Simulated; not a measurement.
# Li2CdPb: one candidate structure

Aim: relax Li2CdPb from this start, KNbS2 type (P6_3/mmc, No. 194), and see where it ends.

Computed with an electronic-structure code (DFT PBE, scalar-relativistic, plane waves, PAW, unless a step's input says otherwise).

### 1 The starting structure

It takes space group P6_3/mmc (No. 194, hexagonal). Conventional cell: a = 3.235 Å, b = 3.235 Å, c = 15.685 Å, α = 90.00°, β = 90.00°, γ = 120.00°. Around Li (site symmetry 3m) lie 3 Pb at 2.41 Å and 3 Cd at 3.04 Å. Cd (site symmetry -3m) is surrounded by 6 Li at 3.04 Å and 6 Cd at 3.23 Å. Around Pb (site symmetry -6m2) lie 6 Li at 2.41 Å.

As a file:

```
CELL_PARAMETERS angstrom
3.23473 0.00000 0.00000
-1.61737 2.80136 0.00000
0.00000 0.00000 15.68532
ATOMIC_POSITIONS crystal
Li 0.33333 0.66667 0.15300
Li 0.66667 0.33333 0.65300
Li 0.33333 0.66667 0.34700
Li 0.66667 0.33333 0.84700
Cd 0.00000 0.00000 0.00000
Cd 0.00000 0.00000 0.50000
Pb 0.00000 0.00000 0.25000
Pb 0.00000 0.00000 0.75000
```

### 2 A first look at the start

Input file input.yaml:

```yaml
crystal:
  lattice:
    - [3.2347317661, 0.0, 0.0]
    - [-1.617365883, 2.8013598839, 0.0]
    - [0.0, 0.0, 15.685316305]
  atoms:
    - { symbol: Li, position: [0.3333333333, 0.6666666667, 0.153] }
    - { symbol: Li, position: [0.6666666667, 0.3333333333, 0.653] }
    - { symbol: Li, position: [0.3333333333, 0.6666666667, 0.347] }
    - { symbol: Li, position: [0.6666666667, 0.3333333333, 0.847] }
    - { symbol: Cd, position: [0.0, 0.0, 0.0] }
    - { symbol: Cd, position: [0.0, 0.0, 0.5] }
    - { symbol: Pb, position: [0.0, 0.0, 0.25] }
    - { symbol: Pb, position: [0.0, 0.0, 0.75] }
basis:
  ecutwfc: 420
kpoints:
  mp_grid: { grid: [6, 6, 2] }
hamiltonian:
  xc: pbe
scf:
  occupations: { method: gaussian, width: 0.1 }
  lower_state_search: "off"
output:
  forces: true
  stress: true
  eigenvalues: true
```

The run is started by

```console
$ dft run input.yaml --threads 1 --pin off --max-ram 2560MiB --backend cpu --events-out ev --progress --plain --runs-dir out
```

Log, cut to the lines that bear on the results:

```text
Warning: RAYON_NUM_THREADS=1 ignored (pool sized by the plan → 1); use --threads N
[...]
Pseudopotentials: kind: paw
Pseudopotential: Li, paw, valence charge 3, recommended cutoff 420 eV (normal), Li.paw
Pseudopotential: Cd, paw, valence charge 20, recommended cutoff 420 eV (normal), Cd.paw
Pseudopotential: Pb, paw, valence charge 14, recommended cutoff 420 eV (normal), Pb.paw
Functional definition: PBE
[...]
Crystal: 8 atoms, lattice volume = 142.135 Å³
Basis set: ecut = 420 eV, 2825 PW (Γ), exchange–correlation on 48×48×216 points (8 copies of the dense FFT grid, shifted against one another)
Bands: 48, of which v1, the nominal top of the filled ones, is band 40 counted from 1 (39 counted from 0)
[...]
Entropy (-TS):   -0.033236 eV (-4.154 meV/atom)
Fermi energy:    10.424524 eV
[...]
--- Forces (eV/Å), atoms counted from 1 ---
  atom   1  Li    -0.00000000    -0.00000000    -2.75686720
  atom   2  Li    -0.00000000     0.00000000    -2.75686720
  atom   3  Li    -0.00000000     0.00000000     2.75686720
  atom   4  Li     0.00000000     0.00000000     2.75686720
  atom   5  Cd    -0.00000000     0.00000000    -0.00000000
  atom   6  Cd    -0.00000000    -0.00000000     0.00000000
  atom   7  Pb     0.00000000     0.00000000    -0.00000000
  atom   8  Pb    -0.00000000    -0.00000000     0.00000000
[...]
--- Stress (GPa, compression-positive) ---
       15.484126      -0.000000      -0.000000
        0.000000      15.484126       0.000000
       -0.000000       0.000000      18.626298
  P = ⅓ Tr σ = 16.5315 GPa (165.315 kbar)
--- Band table (eV; the first three rows and the last of 14) ---
[...]
```

It took 6.3 s on 1 thread of Arm Neoverse V1, shared host; peak memory 0.42 GiB.

Read-out: pressure 16.5 GPa, largest force 2.76 eV/Å, gap on this mesh none (metal). Stress or forces are large, so a loose relaxation on a coarse mesh comes first.

(Part 1 of 3 ends here.)
